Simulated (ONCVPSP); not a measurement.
**Pseudopotential generation for W: ONCV, PBE**

Do these settings give a usable potential? It is generated, then checked for transferability, scattering, ghosts and hardness.

Program: ONCVPSP 4.0.1.1 (patched build). Reference atom: PBE, scalar-relativistic, spherical and spin-unpolarised. All values are calculated.

## Step 1: The atom and the settings

Typed settings, in words:

```json
{
  "element": "tungsten (W, Z = 74)",
  "type": "optimised norm-conserving Vanderbilt (ONCV)",
  "frozen core": "[Kr] 4d10",
  "valence charge": "28",
  "reference configuration": "4f14 5s2 5p6 5d4 6s1.75 6p0.25",
  "partial waves": "5s+6s: rc 2.00 bohr, ncon 4, nbas 9, qcut 4.6 1/bohr, 3 projectors, debl 1.7 Ha; 5p+6p: rc 2.50 bohr, ncon 4, nbas 8, qcut 5.7 1/bohr, 2 projectors; 5d: rc 2.50 bohr, ncon 4, nbas 9, qcut 5.5 1/bohr, 2 projectors, debl 2.4 Ha; 4f: rc 1.10 bohr, ncon 4, nbas 9, qcut 18.1 1/bohr, local",
  "local potential": "the f channel",
  "core correction": "not asked for"
}
```

An earlier all-electron run gives the scale for the radii.

All-electron outer shells of the reference configuration (PBE, scalar-relativistic, ld1.x):

| shell | level (eV) | outermost node (bohr) | outermost maximum (bohr) |
| --- | --- | --- | --- |
| 4p | -424.10 | 0.24 | 0.44 |
| 4d | -238.85 | 0.22 | 0.45 |
| 5s | -79.49 | 0.53 | 0.96 |
| 5p | -43.63 | 0.57 | 1.09 |
| 4f | -33.63 | – | 0.43 |
| 6s | -6.00 | 1.28 | 2.64 |
| 5d | -4.86 | 0.63 | 1.49 |
| 6p | -1.58 | 1.54 | 3.70 |

## Step 2: The generation run

The input, W.dat:

```
# ATOM AND REFERENCE CONFIGURATION
# atsym  z   nc   nv     iexc    psfile
  W 74.00    9    6        4      upf
#
#   n    l    f
    1    0    2.00
    2    0    2.00
    2    1    6.00
    3    0    2.00
    3    1    6.00
    3    2   10.00
    4    0    2.00
    4    1    6.00
    4    2   10.00
    4    3   14.00
    5    0    2.00
    5    1    6.00
    5    2    4.00
    6    0    1.75
    6    1    0.25
#
# PSEUDOPOTENTIAL AND OPTIMIZATION
# lmax
    3
#
#   l,   rc,      ep,       ncon, nbas, qcut
    0    2.00    0.00    4    9    4.60
    1    2.50    0.00    4    8    5.70
    2    2.50    0.00    4    9    5.50
    3    1.10    0.00    4    9   18.10
#
# LOCAL POTENTIAL
# lloc, lpopt,  rc(5),   dvloc0
    3    5    1.10    0.00
#
# VANDERBILT-KLEINMAN-BYLANDER PROJECTORs
# l, nproj, debl
    0    3    1.70
    1    2    0.90
    2    2    2.40
    3    0    3.80
#
# MODEL CORE CHARGE
# icmod, fcfact, rcfact
    0    0.00    0.00
#
# LOG DERIVATIVE ANALYSIS
# epsh1, epsh2, depsh
   -4.00    5.00    0.02
#
# OUTPUT GRID
# rlmax, drl
    6.00    0.01
#
# TEST CONFIGURATIONS
# ncnf
    4
# nvcnf
#   n    l    f
    6
    4    3   14.00
    5    0    2.00
    5    1    6.00
    5    2    4.00
    6    0    2.00
    6    1    0.00
#
    6
    4    3   14.00
    5    0    2.00
    5    1    6.00
    5    2    4.00
    6    0    1.00
    6    1    0.00
#
    6
    4    3   14.00
    5    0    2.00
    5    1    6.00
    5    2    4.00
    6    0    0.00
    6    1    0.00
#
    6
    4    3   14.00
    5    0    2.00
    5    1    6.00
    5    2    3.00
    6    0    2.00
    6    1    1.00
#
```

Command:

```console
$ oncvpsp.x < W.dat > W.out
```

Output in W.out (without the consistency checks and plot data):

```text
ONCVPSP  (Optimized Norm-Conservinng Vanderbilt PSeudopotential)
scalar-relativistic version 4.0.1.1, modified

#   n    l    f        energy (Ha)
    1    0    2.00    -2.5540321E+03
    2    0    2.00    -4.4082787E+02
    2    1    6.00    -3.8548406E+02
    3    0    2.00    -1.0153767E+02
    3    1    6.00    -8.5151198E+01
    3    2   10.00    -6.6317786E+01
    4    0    2.00    -2.0959508E+01
    4    1    6.00    -1.5585563E+01
    4    2   10.00    -8.7775849E+00
    4    3   14.00    -1.2357609E+00
    5    0    2.00    -2.9213948E+00
    5    1    6.00    -1.6032214E+00
    5    2    4.00    -1.7850497E-01
    6    0    1.75    -2.2036922E-01
    6    1    0.25    -5.7920986E-02

Reference configufation results
  iterations    32
  all-electron total energy (Ha)   -1.61424731D+04

Begin loop to  construct optimized pseudo wave functions
and semi-local pseudopoentials for all angular momenta

   Wellstate for l =  0  n =  7
     eigenvalue =   1.4796
     asymptotic potential =   1.9796
     half-point radius =  3.3511

Calculating optimized projector #   1

 for l=   0

    Fraction of norm inside rc  0.984914
    Optimizing pswf for qcut=   4.61 a_B^-1,  ecut=  10.61 Ha
    Residual kinetic energy error=  4.02D-05 Ha

    Energy error per electron        Cutoff
         Ha          eV             Ha
         0.01000     0.27211        5.03
         0.00100     0.02721        6.56
         0.00010     0.00272        7.91
         0.00001     0.00027       51.04

Calculating optimized projector #   2

 for l=   0

    Fraction of norm inside rc  0.123166
    Optimizing pswf for qcut=   4.61 a_B^-1,  ecut=  10.61 Ha
    Residual kinetic energy error=  2.69D-04 Ha

    Energy error per electron        Cutoff
         Ha          eV             Ha
         0.01000     0.27211        4.08
         0.00100     0.02721        5.84
         0.00010     0.00272       19.98
         0.00001     0.00027       72.49

Calculating optimized projector #   3

 for l=   0

    Fraction of norm inside rc  0.203316
    Optimizing pswf for qcut=   4.61 a_B^-1,  ecut=  10.61 Ha
    Residual kinetic energy error=  1.31D-03 Ha

    Energy error per electron        Cutoff
         Ha          eV             Ha
         0.01000     0.27211        5.59
         0.00100     0.02721       11.20
         0.00010     0.00272       29.27
         0.00001     0.00027       67.52

Calculating optimized projector #   1

 for l=   1

    Fraction of norm inside rc  0.988172
    Optimizing pswf for qcut=   5.71 a_B^-1,  ecut=  16.28 Ha
    Residual kinetic energy error=  4.33D-07 Ha

    Energy error per electron        Cutoff
         Ha          eV             Ha
         0.01000     0.27211        8.67
         0.00100     0.02721       10.98
         0.00010     0.00272       12.89
         0.00001     0.00027       14.35

Calculating optimized projector #   2

 for l=   1

    Fraction of norm inside rc  0.076047
    Optimizing pswf for qcut=   5.71 a_B^-1,  ecut=  16.28 Ha
    Residual kinetic energy error=  6.24D-08 Ha

    Energy error per electron        Cutoff
         Ha          eV             Ha
         0.01000     0.27211        5.89
         0.00100     0.02721        8.76
         0.00010     0.00272       11.15
         0.00001     0.00027       13.09

   Wellstate for l =  2  n =  8
     eigenvalue =   2.2215
     asymptotic potential =   2.7215
     half-point radius =  5.2193

Calculating optimized projector #   1

 for l=   2

    Fraction of norm inside rc  0.746505
    Optimizing pswf for qcut=   5.51 a_B^-1,  ecut=  15.16 Ha
    Residual kinetic energy error=  7.48D-06 Ha

    Energy error per electron        Cutoff
         Ha          eV             Ha
         0.01000     0.27211        8.95
         0.00100     0.02721       11.33
         0.00010     0.00272       13.26
         0.00001     0.00027       14.94

Calculating optimized projector #   2

 for l=   2

    Fraction of norm inside rc  0.161575
    Optimizing pswf for qcut=   5.51 a_B^-1,  ecut=  15.16 Ha
    Residual kinetic energy error=  8.05D-05 Ha

    Energy error per electron        Cutoff
         Ha          eV             Ha
         0.01000     0.27211       10.30
         0.00100     0.02721       12.84
         0.00010     0.00272       14.95
         0.00001     0.00027       38.09

Calculating optimized projector #   1

 for l=   3

    Fraction of norm inside rc  0.930226
    Optimizing pswf for qcut=  18.10 a_B^-1,  ecut= 163.77 Ha
    Residual kinetic energy error=  1.93D-07 Ha

    Energy error per electron        Cutoff
         Ha          eV             Ha
         0.01000     0.27211      112.78
         0.00100     0.02721      127.98
         0.00010     0.00272      139.82
         0.00001     0.00027      149.34

Construct Vanderbilt / Kleinmman-Bylander projectors

B matrix Hermiticity error, ll=   0
   1   2    3.6008E-04
   1   3   -7.5232E-04
   2   3    1.1323E-04

  Orthonormal projector coefficients  4.1909E+01  6.1248E+00  1.6244E+00

B matrix Hermiticity error, ll=   1
   1   2    1.0701E-04

  Orthonormal projector coefficients  2.8316E+01  2.7859E+00

B matrix Hermiticity error, ll=   2
   1   2    1.5094E-04

  Orthonormal projector coefficients  2.0057E+01 -1.0115E+00

Pseudoatom total energy -359.768666

Diagnostic tests using Vanderbilt-Kleinman-Bylander pseudopotentials
  1 or more projectors used as specified by nproj input data

   l    rcore       rmatch      e in        delta e   norm test  slope test

   0   2.0002565   2.0609886  -2.9213948   0.0000025   1.0002139   1.0001932
   0   2.0002565   2.0609886  -0.2203692   0.0000015   1.0000313   1.0000244
   0   2.0002565   2.0609886   1.4796308   0.0000164   1.0002217   1.0002217

   1   2.5107817   2.5870144  -1.6032214   0.0000044   1.0001385   1.0001303
   1   2.5107817   2.5870144  -0.0579210   0.0000009   1.0000191   1.0000115

   2   2.5107817   2.5870144  -0.1785050  -0.0000010   1.0000404   1.0000431
   2   2.5107817   2.5870144   2.2214950   0.0000094   1.0003476   1.0003476

   3   1.1063323   1.1399229  -1.2357609  -0.0000064   0.9999912   1.0000175

 Testing for bound ghosts
   n   l    E NL Schr. Eq   E Basis Diag.   E Cutoff

       0                      -15.985077    112.66  WARNING - GHOST(-)
   1   0       -2.921392       -2.920670    112.66
   2   0       -0.220368       -0.203395    112.66

       1                       -6.215236     48.53  WARNING - GHOST(-)
   2   1       -1.603217       -1.592790     48.53
   3   1       -0.057920       -0.033219     48.53

   3   2       -0.178506       -0.177155     70.35

 Testing for highly-localized positive-energy ghosts
       l    <radius>/rc     E Basis Diag.   E Cutoff

       2        0.176956        2.534407     70.35  WARNING - GHOST(+)

Test configuration 0

   n   l     f        eae           eps        diff
   1   0  2.0000-2554.03210684
   2   0  2.0000 -440.82787379
   2   1  6.0000 -385.48406210
   3   0  2.0000 -101.53766694
   3   1  6.0000  -85.15119796
   3   2 10.0000  -66.31778594
   4   0  2.0000  -20.95950787
   4   1  6.0000  -15.58556306
   4   2 10.0000   -8.77758487
   4   3 14.0000   -1.23576087   -1.23576726   -6.38D-06
   5   0  2.0000   -2.92139484   -2.92139231    2.54D-06
   5   1  6.0000   -1.60322137   -1.60321696    4.41D-06
   5   2  4.0000   -0.17850497   -0.17850599   -1.02D-06
   6   0  1.7500   -0.22036922   -0.22036774    1.47D-06
   6   1  0.2500   -0.05792099   -0.05792008    9.11D-07

    Total energies and differences
      AE_ref= -1.61424731D+04  AE_tst= -1.61424731D+04  dif=  0.00D+00
      PS_ref= -3.59768666D+02  PS_tst= -3.59768666D+02  dif= -1.42D-11
      PSP excitation error=  1.42D-11

Test configuration 1

   n   l     f        eae           eps        diff
   1   0  2.0000-2554.01648257
   2   0  2.0000 -440.81249975
   2   1  6.0000 -385.46869021
   3   0  2.0000 -101.52222840
   3   1  6.0000  -85.13576036
   3   2 10.0000  -66.30236720
   4   0  2.0000  -20.94403960
   4   1  6.0000  -15.57010256
   4   2 10.0000   -8.76214472
   4   3 14.0000   -1.22032709   -1.21950403    8.23D-04
   5   0  2.0000   -2.90589091   -2.90550991    3.81D-04
   5   1  6.0000   -1.58764932   -1.58758349    6.58D-05
   5   2  4.0000   -0.16464925   -0.16467257   -2.33D-05
   6   0  2.0000   -0.20995059   -0.20992283    2.78D-05

    Total energies and differences
      AE_ref= -1.61424731D+04  AE_tst= -1.61425134D+04  dif= -4.03D-02
      PS_ref= -3.59768666D+02  PS_tst= -3.59808937D+02  dif= -4.03D-02
      PSP excitation error=  8.23D-06

Test configuration 2

   n   l     f        eae           eps        diff
   1   0  2.0000-2554.29339267
   2   0  2.0000 -441.08744223
   2   1  6.0000 -385.74369191
   3   0  2.0000 -101.79738334
   3   1  6.0000  -85.41091876
   3   2 10.0000  -66.57739252
   4   0  2.0000  -21.21929772
   4   1  6.0000  -15.84531711
   4   2 10.0000   -9.03722917
   4   3 14.0000   -1.49534176   -1.49891453   -3.57D-03
   5   0  2.0000   -3.18114191   -3.18300021   -1.86D-03
   5   1  6.0000   -1.86379527   -1.86429517   -5.00D-04
   5   2  4.0000   -0.43098130   -0.43101050   -2.92D-05
   6   0  1.0000   -0.44766545   -0.44781263   -1.47D-04

    Total energies and differences
      AE_ref= -1.61424731D+04  AE_tst= -1.61421869D+04  dif=  2.86D-01
      PS_ref= -3.59768666D+02  PS_tst= -3.59482317D+02  dif=  2.86D-01
      PSP excitation error= -1.49D-04

Test configuration 3

   n   l     f        eae           eps        diff
   1   0  2.0000-2554.61257383
   2   0  2.0000 -441.40399517
   2   1  6.0000 -386.06033646
   3   0  2.0000 -102.11383988
   3   1  6.0000  -85.72738216
   3   2 10.0000  -66.89373317
   4   0  2.0000  -21.53583630
   4   1  6.0000  -16.16181158
   4   2 10.0000   -9.35356450
   4   3 14.0000   -1.81143461   -1.82097172   -9.54D-03
   5   0  2.0000   -3.49679521   -3.50182040   -5.03D-03
   5   1  6.0000   -2.17922323   -2.18063720   -1.41D-03
   5   2  4.0000   -0.73062511   -0.73079832   -1.73D-04

    Total energies and differences
      AE_ref= -1.61424731D+04  AE_tst= -1.61416107D+04  dif=  8.62D-01
      PS_ref= -3.59768666D+02  PS_tst= -3.58905527D+02  dif=  8.63D-01
      PSP excitation error= -7.15D-04

Test configuration 4

   n   l     f        eae           eps        diff
   1   0  2.0000-2554.16206692
   2   0  2.0000 -440.96142457
   2   1  6.0000 -385.61749166
   3   0  2.0000 -101.66990286
   3   1  6.0000  -85.28342812
   3   2 10.0000  -66.45040927
   4   0  2.0000  -21.09160970
   4   1  6.0000  -15.71779604
   4   2 10.0000   -8.91010159
   4   3 14.0000   -1.36796813   -1.36070699    7.26D-03
   5   0  2.0000   -3.05114285   -3.04712319    4.02D-03
   5   1  6.0000   -1.72616521   -1.72473444    1.43D-03
   5   2  3.0000   -0.26936870   -0.26894092    4.28D-04
   6   0  2.0000   -0.27238785   -0.27225330    1.35D-04
   6   1  1.0000   -0.08749148   -0.08755069   -5.92D-05

    Total energies and differences
      AE_ref= -1.61424731D+04  AE_tst= -1.61423657D+04  dif=  1.07D-01
      PS_ref= -3.59768666D+02  PS_tst= -3.59661564D+02  dif=  1.07D-01
      PSP excitation error=  2.90D-04
```

Run time: 5 s. Hardware: 1 thread of Intel Xeon 6975P-C, shared host.

Partial waves on a coarse radial grid (AE all-electron, PS pseudo):

```
r (bohr)    5p AE   5p PS    5s AE   5s PS
   0.125   0.3247  0.0335   0.3567  0.2311
   0.250  -0.1283  0.1293  -0.1881  0.4488
   0.375  -0.5399  0.2739  -0.6158  0.6400
   0.500  -0.2758  0.4457  -0.1618  0.7936
   0.625   0.2115  0.6201   0.4675  0.9029
   0.750   0.6290  0.7742   0.9104  0.9657
   0.875   0.8948  0.8908   1.1180  0.9833
   1.000   1.0192  0.9597   1.1476  0.9596
   1.125   1.0393  0.9785   1.0698  0.9014
   1.250   0.9923  0.9521   0.9397  0.8179
   1.375   0.9078  0.8901   0.7933  0.7195
   1.500   0.8063  0.8043   0.6515  0.6148
   1.625   0.7012  0.7066   0.5243  0.5107
   1.750   0.6004  0.6071   0.4157  0.4126
   1.875   0.5082  0.5132   0.3258  0.3255
   2.000   0.4263  0.4289   0.2531  0.2531
   2.125   0.3551  0.3561   0.1953  0.1953
   2.250   0.2942  0.2944   0.1499  0.1499
   2.375   0.2427  0.2427   0.1145  0.1145
   2.500   0.1995  0.1994   0.0872  0.0872
   2.625   0.1635  0.1634   0.0662  0.0661
   2.750   0.1336  0.1336   0.0501  0.0501
   2.875   0.1090  0.1090   0.0378  0.0378
   3.000   0.0887  0.0887   0.0285  0.0285
   3.125   0.0721  0.0721   0.0214  0.0214
   3.250   0.0585  0.0585   0.0161  0.0161
```

## Step 3: The configuration tests of the same run

Energies count from the reference configuration 4f14 5s2 5p6 5d4 6s1.75 6p0.25; the error is all-electron less pseudo.

| valence configuration | charge | ΔE all-electron (eV) | error AE − PS (meV) |
| --- | --- | --- | --- |
| 4f14 5s2 5p6 5d4 6s2 6p0 | 0 | -1.096 | +0.2 |
| 4f14 5s2 5p6 5d4 6s1 6p0 | +1 | 7.788 | -4.1 |
| 4f14 5s2 5p6 5d4 6s0 6p0 | +2 | 23.468 | -19 |
| 4f14 5s2 5p6 5d3 6s2 6p1 | 0 | 2.922 | +7.9 |

## Step 4: Logarithmic derivatives

Taken from the files of the generation run. The phase is arctan(r·R′/R) of the radial function R, unwrapped, with energies in Ha. A pole is an energy at which the radial function vanishes at the test radius. The pseudo phase is shifted by a multiple of π to meet the all-electron one at the reference energy. Levels narrower than the energy grid can be missing from the poles. The last column is the largest difference on the grid between −0.5 and +0.5 Ha.

```tsv
channel	radius (bohr)	reference (Ha)	poles AE	poles PS	window around the reference with phases within 0.05 rad (Ha)	largest difference near zero (rad)
s	2.02	-0.22	-2.80, 3.45	-2.80, 3.45	the whole range	0.000
p	2.54	-0.06	-1.54, 2.16	-1.54, 2.15	below 3.8	0.000
d	2.54	-0.18	0.17, 3.67	0.17, 2.48, 3.69	below 2.5	0.000
f	1.12	-1.24	-0.63	-0.56	-1.7 to 0.0	0.066
```

Phases (rad) along the scan:

```
E (Ha)    f AE    f PS    p AE    p PS
 -3.98   1.086   1.137   1.395   1.395
 -3.50   1.014   1.077   1.379   1.379
 -3.02   0.896   0.978   1.355   1.355
 -2.54   0.664   0.779   1.319   1.319
 -2.06   0.100   0.247   1.234   1.234
 -1.58  -0.842  -0.814  -1.477  -1.477
 -1.10  -1.353  -1.351  -1.855  -1.855
 -0.62  -1.575  -1.555  -2.033  -2.033
 -0.14  -1.703  -1.661  -2.490  -2.490
  0.34  -1.796  -1.731  -3.775  -3.776
  0.82  -1.878  -1.784  -4.378  -4.378
  1.30  -1.960  -1.830  -4.566  -4.566
  1.78  -2.051  -1.873  -4.659  -4.660
  2.26  -2.164  -1.917  -4.724  -4.726
  2.74  -2.310  -1.964  -4.784  -4.787
  3.22  -2.511  -2.015  -4.858  -4.866
  3.70  -2.785  -2.075  -4.994  -5.025
  4.18  -3.130  -2.146  -5.483  -5.756
  4.66  -3.486  -2.234  -7.155  -7.354
```

## Step 5: Convergence and ghost test

Read off the output, the cutoffs (Ha) at which the residual kinetic energy of the hardest occupied pseudo-wave falls to 1 and 0.1 mHa per electron: 128 Ha and 140 Ha.

The program's own ghost test: GHOST(-) flagged for s at -435.0 eV, p at -169.1 eV; GHOST(+) flagged for d at 69.0 eV.

Cutoff (Ha) at which the first wave of each channel reaches a given error (Ha per electron):

```
  error     s     p     d      f
1.0e-02   5.0   8.7   9.0  112.8
3.2e-03   5.9   9.9  10.3  121.2
1.0e-03   6.6  11.0  11.3  128.0
3.2e-04   7.2  12.0  12.4  134.2
1.0e-04   7.9  12.9  13.3  139.8
3.2e-05  16.1  13.6  14.1  145.0
1.0e-05  51.0  14.3  14.9  149.3
```

## Step 6: Summary of results

| quantity | value |
| --- | --- |
| cutoffs for 1 and 0.1 mHa per electron, occupied waves | 128 Ha and 140 Ha |
| bound ghosts | s at -434.98 eV, p at -169.13 eV |
| GHOST(+) flags | d at 69 eV |
| largest test error (AE − PS) | -19 meV, for 4f14 5s2 5p6 5d4 6s0 6p0 |
| largest phase difference near zero energy, channels read | 0.066 rad |

A bound ghost (s, p) makes it unfit for use: electrons can fall into a state that the atom doesn't have. The worst unpolarised test, 4f14 5s2 5p6 5d4 6s0 6p0, is off by 19 meV on 23.5 eV; by total energies transferability rates as good. Atomic tests can pass in spite of a ghost, since they solve only for the levels asked. By its cutoff, 128 Ha for the looser tolerance, it is very hard. At the looser tolerance the 4f wave is the slowest; 5d needs 11 Ha. Of the channels read, f scatters worst near zero energy, by up to 0.07 rad. The program also flags highly localised states, GHOST(+) (d). These are tests on the free atom; a crystal test is still owed.
